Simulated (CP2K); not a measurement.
**C2H6OSSi (SMILES C1OCS[SiH2]1) at MNDOD**

Aim: the energy difference between two shapes of C2H6OSSi at MNDOD, from 2 runs. 

Program for the calculation: CP2K 2026.2.

**1. The structure to begin with**

C2H6OSSi: 11 atoms, total charge 0, spin state singlet. SMILES: `C1OCS[SiH2]1`. Geometry: relaxed at GFN2-xTB. This is one conformer, not always the lowest.

Bond lengths: C1–O2 1.417 Å, O2–C3 1.371 Å, C3–S4 1.858 Å, C1–Si5 1.922 Å, S4–Si5 2.133 Å, C1–H6 1.088 Å, C1–H7 1.099 Å, C3–H8 1.098 Å, C3–H9 1.089 Å, Si5–H10 1.454 Å, Si5–H11 1.456 Å. Some angles: C1–O2–C3 111.8°, O2–C1–Si5 106.7°, O2–C3–S4 111.5°, C3–S4–Si5 91.2°, C1–Si5–S4 93.9°, O2–C1–H6 106.3°, O2–C1–H7 110.0°, Si5–C1–H6 113.9°, Si5–C1–H7 111.5°, O2–C3–H8 112.9°.

**2. A single-point energy at MNDOD**

gas.inp

```
&FORCE_EVAL
  METHOD QS
  &DFT
    CHARGE 0
    MULTIPLICITY 1
    &QS
      METHOD MNDOD
      EPS_DEFAULT 1.0E-10
      &SE
        &COULOMB
          CUTOFF [angstrom] 50
          RC_RANGE [angstrom] 0
        &END
        &EXCHANGE
          CUTOFF [angstrom] 50
          RC_RANGE [angstrom] 0
        &END
      &END
    &END
    &POISSON
      PERIODIC NONE
      POISSON_SOLVER ANALYTIC
    &END
    &SCF
      SCF_GUESS ATOMIC
      EPS_SCF 1.0E-06
      MAX_SCF 40
      &OT ON
        MINIMIZER DIIS
        PRECONDITIONER FULL_ALL
      &END
      &OUTER_SCF
        EPS_SCF 1.0E-06
        MAX_SCF 10
      &END
    &END
    &PRINT
      &MOMENTS
        PERIODIC F
        REFERENCE COM
        MAX_MOMENT 1
      &END
      &MO_CUBES
        NLUMO 3
        NHOMO -1
        WRITE_CUBE F
      &END
      &HIRSHFELD OFF
      &END
    &END
  &END
  &SUBSYS
    &CELL
      ABC [angstrom] 10.4 11.8 12.3
      PERIODIC NONE
    &END
    &COORD
      C      0.116330     1.094340     0.067760
      O      0.680510     0.305690     1.100440
      C      0.011440    -0.880180     1.258420
      S     -0.055470    -1.842290    -0.329930
      Si    -0.036300    -0.042400    -1.474950
      H      0.787330     1.939560    -0.071320
      H     -0.862900     1.480220     0.382760
      H     -1.031770    -0.742690     1.570950
      H      0.548760    -1.489460     1.982950
      H      1.143430     0.007420    -2.322860
      H     -1.301360     0.169790    -2.164230
    &END
    &TOPOLOGY
      &CENTER_COORDINATES
      &END
    &END
  &END
&END

&GLOBAL
  PROJECT gas
  RUN_TYPE ENERGY
  PRINT_LEVEL MEDIUM
&END
```

Launch:

```
OMP_NUM_THREADS=1 cp2k.psmp gas.inp > gas.out
```

Standard output:

```text
CP2K| version string:                                       CP2K version 2026.2
[...]
 GLOBAL| Method name                                                        CP2K
[...]
 GLOBAL| Run type                                                         ENERGY
[...]
                             - Atoms:                                         11
[...]
                             - Spherical basis functions:                     36
[...]
 Number of electrons:                                                         30
[...]
     1 OT DIIS     0.15E+00    0.0     0.27505079       -28.5342993039 -2.85E+01
[...]
     6 OT DIIS     0.15E+00    0.0     0.00000056       -34.4725240692 -3.81E-10
  *** SCF run converged in     6 steps ***
  Core-core repulsion energy [eV]:                           2267.90037129068105
  Core Hamiltonian energy [eV]:                             -1488.59272847231477
  Two-electron integral energy [eV]:                        -3434.70545554016508
  Electronic energy [eV]:                                   -3205.94545624239709
  Total energy [eV]:                                         -938.04508495171592
  Atomic reference energy [eV]:                               936.33735646234948
  Heat of formation [kcal/mol]:                               -39.38115763309472
[...]
 SE_DIPOLE| Moment [Debye]          0.87486228      -1.60657291      -0.33127017
 SE_DIPOLE| Derivative [a.u.]       0.00000000       0.00000000       0.00000000
 *** WARNING in qs_scf_post_se.F:140 :: Printing of MO cube files not ***
 *** implemented for Semi-Empirical method.                           ***
 ENERGY| Total FORCE_EVAL ( QS ) energy [hartree]            -34.472524069212447
[...]
```

It took 1.6 s on 1 thread of AMD EPYC 7R43 (Zen 3), shared host; peak memory 0.18 GiB.

**3. The distorted shape at the same level**

molecule.inp

```
&GLOBAL
    PROJECT molecule
    RUN_TYPE ENERGY
    PRINT_LEVEL MEDIUM
&END

&FORCE_EVAL
    METHOD Quickstep
    &DFT
        CHARGE 0
        MULTIPLICITY 1
        # Quickstep
        &QS
            METHOD MNDOD
            EPS_DEFAULT 1.0E-10
            &SE
                &COULOMB
                    CUTOFF [angstrom] 50
                    RC_RANGE [angstrom] 0
                &END
                &EXCHANGE
                    CUTOFF [angstrom] 50
                    RC_RANGE [angstrom] 0
                &END
            &END
        &END
        &POISSON
            PERIODIC NONE
            POISSON_SOLVER ANALYTIC
        &END
        &SCF
            SCF_GUESS ATOMIC
            EPS_SCF 1.0E-06
            MAX_SCF 40
            &OT ON
                MINIMIZER DIIS
                PRECONDITIONER FULL_ALL
            &END
            &OUTER_SCF
                EPS_SCF 1.0E-06
                MAX_SCF 10
            &END
        &END
        # extra output
        &PRINT
            &MOMENTS
                PERIODIC F
                REFERENCE COM
                MAX_MOMENT 1
            &END
            &MO_CUBES
                NLUMO 3
                NHOMO -1
                WRITE_CUBE F
            &END
            &HIRSHFELD OFF
            &END
        &END
    &END
    # structure
    &SUBSYS
        # vacuum box
        &CELL
            ABC [angstrom] 10.4 11.8 12.3
            PERIODIC NONE
        &END
        &COORD
            C      0.116330     1.094340     0.067760
            O      0.914692     0.720757     1.045145
            C      0.011440    -0.880180     1.258420
            S     -0.055470    -1.842290    -0.329930
            Si    -0.036300    -0.042400    -1.474950
            H      0.787330     1.939560    -0.071320
            H     -0.862900     1.480220     0.382760
            H     -1.031770    -0.742690     1.570950
            H      0.548760    -1.489460     1.982950
            H      1.143430     0.007420    -2.322860
            H     -1.301360     0.169790    -2.164230
        &END
        &TOPOLOGY
            &CENTER_COORDINATES
            &END
        &END
    &END
&END
```

Launch:

```
OMP_NUM_THREADS=1 cp2k.psmp -i molecule.inp -o molecule.out
```

Standard output:

```text
CP2K| version string:                                       CP2K version 2026.2
[...]
 GLOBAL| Method name                                                        CP2K
[...]
 GLOBAL| Run type                                                         ENERGY
[...]
                             - Atoms:                                         11
[...]
                             - Spherical basis functions:                     36
[...]
 Number of electrons:                                                         30
[...]
     1 OT DIIS     0.15E+00    0.0     0.27623576       -28.5496527398 -2.85E+01
[...]
     7 OT DIIS     0.15E+00    0.0     0.00000056       -34.3425252405 -6.18E-10
  *** SCF run converged in     7 steps ***
  Core-core repulsion energy [eV]:                           2206.36624187868074
  Core Hamiltonian energy [eV]:                             -1480.63084351356633
  Two-electron integral energy [eV]:                        -3320.48607057753088
  Electronic energy [eV]:                                   -3140.87387880233200
  Total energy [eV]:                                         -934.50763692365126
  Atomic reference energy [eV]:                               936.33735646234948
  Heat of formation [kcal/mol]:                                42.19433828416000
[...]
 SE_DIPOLE| Moment [Debye]          1.22915099      -0.50198791      -0.25523021
 SE_DIPOLE| Derivative [a.u.]       0.00000000       0.00000000       0.00000000
 *** WARNING in qs_scf_post_se.F:140 :: Printing of MO cube files not ***
 *** implemented for Semi-Empirical method.                           ***
 ENERGY| Total FORCE_EVAL ( QS ) energy [hartree]            -34.342525240534265
[...]
```

Wall time 1.6 s (1 thread of AMD EPYC 7R43 (Zen 3), shared host); peak memory 0.18 GiB.

**4. Summary of results**

Level: MNDOD.

| quantity | value |
| --- | --- |
| first shape: total energy | -34.47252 Eh |
| first shape: dipole moment | 1.86 D |
| first shape: heat of formation | -39.4 kcal/mol |
| distorted shape: total energy | -34.34253 Eh |
| distorted shape: dipole moment | 1.35 D |
| distorted shape: heat of formation | 42.2 kcal/mol |
| energy change with the atoms displaced | 3.537 eV |

What this shows: With the atoms displaced the energy rises by 3.54 eV (341 kJ/mol). The first shape isn't relaxed at this level, so the change isn't measured from a minimum.
